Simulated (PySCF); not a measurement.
# One shape, several levels: CH5InO2 (SMILES O[CH2][InH][OH])

Wanted: a comparison of 6 runs (HF/def2-SVP, HF/def2-TZVP, r2SCAN/STO-3G, CAM-B3LYP/3-21G, PBE0/def2-SVP, BLYP/def2-TZVP) of CH5InO2. Input form: a Python script.

The calculation is run with PySCF 2.14.0.

### 1 The molecule

CH5InO2 has 9 atoms, charge 0, and is taken as a singlet. SMILES: `O[CH2][InH][OH]`. The shape comes from GFN2-xTB, which is rough for such elements, and wasn't checked as a minimum. This is one conformer, not always the lowest.

Bond lengths: O1–C2 1.385 Å, C2–In3 2.288 Å, In3–O4 1.974 Å, O1–H5 0.968 Å, C2–H6 1.089 Å, C2–H7 1.095 Å, In3–H8 1.781 Å, O4–H9 0.954 Å. Some angles: O1–C2–In3 105.9°, C2–In3–O4 98.6°, O1–C2–H6 108.7°, O1–C2–H7 113.0°, In3–C2–H6 111.1°, In3–C2–H7 107.0°, C2–O1–H5 107.7°, C2–In3–H8 145.5°, O4–In3–H8 115.8°, In3–O4–H9 123.6°.

### 2 Energy and gradient at HF/def2-SVP (core potential) (run 1)

calc.py

```python
# O[CH2][InH][OH]
from pyscf import gto, scf

system = gto.M(
    atom=[
    ('O', (1.182570, 1.373870, -0.162240)),
    ('C', (0.071660, 1.195870, 0.645540)),
    ('In', (-0.457470, -1.025170, 0.501130)),
    ('O', (-0.096040, -1.291250, -1.421500)),
    ('H', (0.933770, 1.122930, -1.063370)),
    ('H', (0.334940, 1.470080, 1.665790)),
    ('H', (-0.802880, 1.757040, 0.300020)),
    ('H', (-0.966740, -2.474860, 1.402180)),
    ('H', (-0.199810, -2.128510, -1.867550)),
],
    verbose=4,
    ecp={'In': 'def2-svp'},
    max_memory=1860,
    spin=0,
    basis='def2-svp',
)

mf = scf.RHF(system)
mf.conv_tol = 1e-10
mf.kernel()
if not mf.converged:
    mf = mf.newton().run(mf.mo_coeff, mf.mo_occ)

e_tot = mf.e_tot
print(f'total energy: {e_tot:.8f} hartree')
grad = mf.nuc_grad_method().kernel()
mf.analyze()
```

On the command line:

```
OMP_NUM_THREADS=1 python calc.py
```

The program printed:

```text
PySCF version 2.14.0

[... 68 lines left out ...]
total energy: -379.52059835 hartree
[... 22 lines left out ...]
MO #3   energy= -11.2807479691199  occ= 2
[... 8 lines left out ...]
MO #12  energy= -1.0244589158524   occ= 2
[... 8 lines left out ...]
MO #21  energy= -0.483404207077594 occ= 2
[... 8 lines left out ...]
MO #30  energy= 0.250204148795616  occ= 0
[... 8 lines left out ...]
MO #39  energy= 0.546031566726526  occ= 0
[... 8 lines left out ...]
MO #48  energy= 0.932344059738709  occ= 0
[... 8 lines left out ...]
MO #57  energy= 1.45587141910748   occ= 0
[... 8 lines left out ...]
MO #66  energy= 1.88432485929055   occ= 0
[... 8 lines left out ...]
MO #75  energy= 2.5738166669749    occ= 0
[... 8 lines left out ...]
MO #84  energy= 3.40350492253371   occ= 0
[... 8 lines left out ...]
MO #93  energy= 61.6897999626964   occ= 0
[... 66 lines left out ...]
pop of  3 O 3dyz          0.00293
pop of  3 O 3dz^2         0.00206
pop of  3 O 3dxz          0.00176
pop of  3 O 3dx2-y2       0.00223
pop of  4 H 1s            0.65300
pop of  4 H 2s            0.01723
pop of  4 H 2px           0.00092
pop of  4 H 2py           0.00196
pop of  4 H 2pz           0.00270
pop of  5 H 1s            0.89715
pop of  5 H 2s            0.01210
pop of  5 H 2px           0.00047
pop of  5 H 2py           0.00047
pop of  5 H 2pz           0.00204
pop of  6 H 1s            0.91788
pop of  6 H 2s            0.01022
pop of  6 H 2px           0.00147
pop of  6 H 2py           0.00092
pop of  6 H 2pz           0.00082
pop of  7 H 1s            1.50268
pop of  7 H 2s            0.02285
pop of  7 H 2px           0.00673
pop of  7 H 2py           0.01494
pop of  7 H 2pz           0.01042
pop of  8 H 1s            0.67081
pop of  8 H 2s            0.02024
pop of  8 H 2px           0.00212
pop of  8 H 2py           0.00218
pop of  8 H 2pz           0.00206
 ** Mulliken atomic charges  **
charge of    0O =     -0.53900
charge of    1C =     -0.44958
charge of    2In =      1.91703
charge of    3O =     -1.15410
charge of    4H =      0.32419
charge of    5H =      0.08777
charge of    6H =      0.06870
charge of    7H =     -0.55761
charge of    8H =      0.30259
Dipole moment(X, Y, Z, Debye): -1.99027, -1.08853,  1.09382
```

Run time: 23 s. Hardware: 1 thread of Intel Xeon at 2.50GHz (Skylake/Cascade Lake), shared host; peak memory 0.19 GiB.

### 3 Energy and gradient at HF/def2-TZVP (core potential) (run 2)

job.py

```python
import pyscf.grad
from pyscf import gto

mol = gto.M(
    atom='''
O        1.182570       1.373870      -0.162240
C        0.071660       1.195870       0.645540
In      -0.457470      -1.025170       0.501130
O       -0.096040      -1.291250      -1.421500
H        0.933770       1.122930      -1.063370
H        0.334940       1.470080       1.665790
H       -0.802880       1.757040       0.300020
H       -0.966740      -2.474860       1.402180
H       -0.199810      -2.128510      -1.867550
''',
    max_memory=1860,
    basis='def2-tzvp',
    spin=0,
    verbose=4,
    ecp={'In': 'def2-svp'},
)

hf = mol.RHF()
hf.conv_tol = 1e-10
hf.kernel()
if not hf.converged:
    hf = hf.newton().run(hf.mo_coeff, hf.mo_occ)

e_final = hf.e_tot
print('E = %.10f Eh' % e_final)
grad = hf.Gradients().kernel()
hf.analyze()
```

On the command line:

```
OMP_NUM_THREADS=1 python job.py
```

The program printed:

```text
PySCF version 2.14.0

[... 85 lines left out ...]
One-electron Energy =                 -982.334909478955865
[... 17 lines left out ...]
MO #13  energy= -1.01671689349198  occ= 2
[... 15 lines left out ...]
MO #29  energy= 0.147408781334306  occ= 0
[... 15 lines left out ...]
MO #45  energy= 0.499104656923382  occ= 0
[... 15 lines left out ...]
MO #61  energy= 0.852329691110058  occ= 0
[... 15 lines left out ...]
MO #77  energy= 1.33615759309271   occ= 0
[... 15 lines left out ...]
MO #93  energy= 2.12664477756567   occ= 0
[... 15 lines left out ...]
MO #109 energy= 2.62033491584268   occ= 0
[... 15 lines left out ...]
MO #125 energy= 3.38335724983064   occ= 0
[... 15 lines left out ...]
MO #141 energy= 4.90056959034725   occ= 0
[... 15 lines left out ...]
MO #157 energy= 6.96030322120926   occ= 0
[... 15 lines left out ...]
MO #173 energy= 125.712459496876   occ= 0
[... 146 lines left out ...]
pop of  4 H 2s            0.01044
pop of  4 H 3s            0.00603
pop of  4 H 2px           0.00095
pop of  4 H 2py           0.00203
pop of  4 H 2pz           0.00132
pop of  5 H 1s            0.88713
pop of  5 H 2s            0.00795
pop of  5 H 3s            0.00248
pop of  5 H 2px           0.00032
pop of  5 H 2py           0.00083
pop of  5 H 2pz           0.00137
pop of  6 H 1s            0.90877
pop of  6 H 2s            0.00675
pop of  6 H 3s            0.00232
pop of  6 H 2px           0.00100
pop of  6 H 2py           0.00139
pop of  6 H 2pz           0.00046
pop of  7 H 1s            1.48801
pop of  7 H 2s            0.03194
pop of  7 H 3s            0.01065
pop of  7 H 2px           0.00489
pop of  7 H 2py           0.02256
pop of  7 H 2pz           0.01051
pop of  8 H 1s            0.64580
pop of  8 H 2s            0.01614
pop of  8 H 3s            0.00588
pop of  8 H 2px           0.00193
pop of  8 H 2py           0.00116
pop of  8 H 2pz           0.00279
 ** Mulliken atomic charges  **
charge of    0O =     -0.56614
charge of    1C =     -0.50360
charge of    2In =      2.04009
charge of    3O =     -1.25727
charge of    4H =      0.34997
charge of    5H =      0.09992
charge of    6H =      0.07932
charge of    7H =     -0.56858
charge of    8H =      0.32629
Dipole moment(X, Y, Z, Debye): -1.87157, -0.97917,  1.08939
```

It took 2.3 min on 1 thread of Intel Xeon at 2.50GHz (Skylake/Cascade Lake), shared host; peak memory 0.97 GiB.

Runs 3 to 5 aren't shown in full; the table further down has their settings and results.

### 4 Energy and gradient at BLYP/def2-TZVP (core potential) (run 6)

mol.xyz

```xyz
9
CH5InO2
O      1.182570     1.373870    -0.162240
C      0.071660     1.195870     0.645540
In    -0.457470    -1.025170     0.501130
O     -0.096040    -1.291250    -1.421500
H      0.933770     1.122930    -1.063370
H      0.334940     1.470080     1.665790
H     -0.802880     1.757040     0.300020
H     -0.966740    -2.474860     1.402180
H     -0.199810    -2.128510    -1.867550
```

input.py

```python
# O[CH2][InH][OH]
import pyscf.grad
from pyscf import gto, dft

system = gto.M(
    atom='mol.xyz',
    verbose=4,
    ecp={'In': 'def2-svp'},
    max_memory=1860,
    basis='def2-tzvp',
    spin=0,
)

ks = dft.RKS(system)
ks.xc = 'blyp'
ks.grids.level = 5
ks.conv_tol = 1e-10
ks.kernel()
if not ks.converged:
    ks = ks.newton().run(ks.mo_coeff, ks.mo_occ)

e_tot = ks.e_tot
print(f'total energy: {e_tot:.8f} hartree')
grad = ks.Gradients().kernel()
ks.analyze()
```

On the command line:

```
OMP_NUM_THREADS=1 python input.py
```

The program printed:

```text
PySCF version 2.14.0

[... 104 lines left out ...]
One-electron Energy =                 -982.227058397598285
[... 17 lines left out ...]
MO #13  energy= -0.668628647261253 occ= 2
[... 15 lines left out ...]
MO #29  energy= 0.039276156952749  occ= 0
[... 15 lines left out ...]
MO #45  energy= 0.328583165515578  occ= 0
[... 15 lines left out ...]
MO #61  energy= 0.639539466909317  occ= 0
[... 15 lines left out ...]
MO #77  energy= 1.04584190751894   occ= 0
[... 15 lines left out ...]
MO #93  energy= 1.76624852065343   occ= 0
[... 15 lines left out ...]
MO #109 energy= 2.23614584644576   occ= 0
[... 15 lines left out ...]
MO #125 energy= 2.94449073656905   occ= 0
[... 15 lines left out ...]
MO #141 energy= 4.38474175392038   occ= 0
[... 15 lines left out ...]
MO #157 energy= 6.29538759828427   occ= 0
[... 15 lines left out ...]
MO #173 energy= 123.666552919679   occ= 0
[... 146 lines left out ...]
pop of  4 H 2s            0.00955
pop of  4 H 3s            0.00686
pop of  4 H 2px           0.00119
pop of  4 H 2py           0.00213
pop of  4 H 2pz           0.00075
pop of  5 H 1s            0.87150
pop of  5 H 2s            0.00641
pop of  5 H 3s            0.00338
pop of  5 H 2px           0.00026
pop of  5 H 2py           0.00083
pop of  5 H 2pz           0.00074
pop of  6 H 1s            0.89353
pop of  6 H 2s            0.00561
pop of  6 H 3s            0.00325
pop of  6 H 2px           0.00052
pop of  6 H 2py           0.00124
pop of  6 H 2pz           0.00046
pop of  7 H 1s            1.42588
pop of  7 H 2s            0.03381
pop of  7 H 3s            0.00756
pop of  7 H 2px           0.00547
pop of  7 H 2py           0.02257
pop of  7 H 2pz           0.01114
pop of  8 H 1s            0.64696
pop of  8 H 2s            0.01433
pop of  8 H 3s            0.00681
pop of  8 H 2px           0.00188
pop of  8 H 2py           0.00106
pop of  8 H 2pz           0.00261
 ** Mulliken atomic charges  **
charge of    0O =     -0.49703
charge of    1C =     -0.51448
charge of    2In =      1.82330
charge of    3O =     -1.18562
charge of    4H =      0.34162
charge of    5H =      0.11687
charge of    6H =      0.09539
charge of    7H =     -0.50642
charge of    8H =      0.32636
Dipole moment(X, Y, Z, Debye): -1.29906, -0.34816,  0.45721
```

It took 3.7 min on 1 thread of Intel Xeon at 2.50GHz (Skylake/Cascade Lake), shared host; peak memory 2.3 GiB.

### 5 The series

| run | level | core potential | integration grid | energy (Eh) | dipole moment (D) | HOMO energy (eV) | LUMO energy (eV) | wall time |
| --- | --- | --- | --- | --- | --- | --- | --- | --- |
| 1 | HF/def2-SVP (core potential) | def2-svp | – | -379.520598 | 2.52 | -9.22 | 1.34 | 23 s |
| 2 | HF/def2-TZVP (core potential) | def2-svp | – | -379.764730 | 2.38 | -9.28 | 0.99 | 2.3 min |
| 3 | r2SCAN/STO-3G | – | 5 | -5873.906370 | 1.81 | -1.42 | 2.09 | 49 s |
| 4 | CAM-B3LYP/3-21G | – | 5 | -5907.819740 | 2.04 | -7.00 | -0.01 | 63 s |
| 5 | PBE0/def2-SVP (core potential) | def2-svp | 5 | -381.300975 | 1.69 | -6.34 | -1.05 | 71 s |
| 6 | BLYP/def2-TZVP (core potential) | def2-svp | 5 | -381.669529 | 1.42 | -5.24 | -1.85 | 3.7 min |

### 6 Outcome

| quantity | value |
| --- | --- |
| run 6: total energy | -381.66953 Eh |
| run 6: dipole moment | 1.42 D |
| run 6: HOMO energy | -5.24 eV |
| run 6: LUMO energy | -1.85 eV |
| run 6: HOMO–LUMO gap | 3.38 eV |
| run 6: largest force on an atom | 1.681 eV/Å |

What this shows: The dipole moment (its size) runs from 1.42 D (BLYP/def2-TZVP) to 2.52 D (HF/def2-SVP). The two ends differ in method and basis. The HOMO–LUMO gap runs from 3.38 eV (BLYP/def2-TZVP) to 10.56 eV (HF/def2-SVP). Totals of different functionals can't be ranked against each other. Some runs of one species differ in core potentials or relativity; totals across that change don't compare. In run 3 the basis is minimal, so the values are rough. In runs 3, 4 relativity is left out where basis or elements ask for it. All runs together took 9.4 min, the longest 3.7 min.
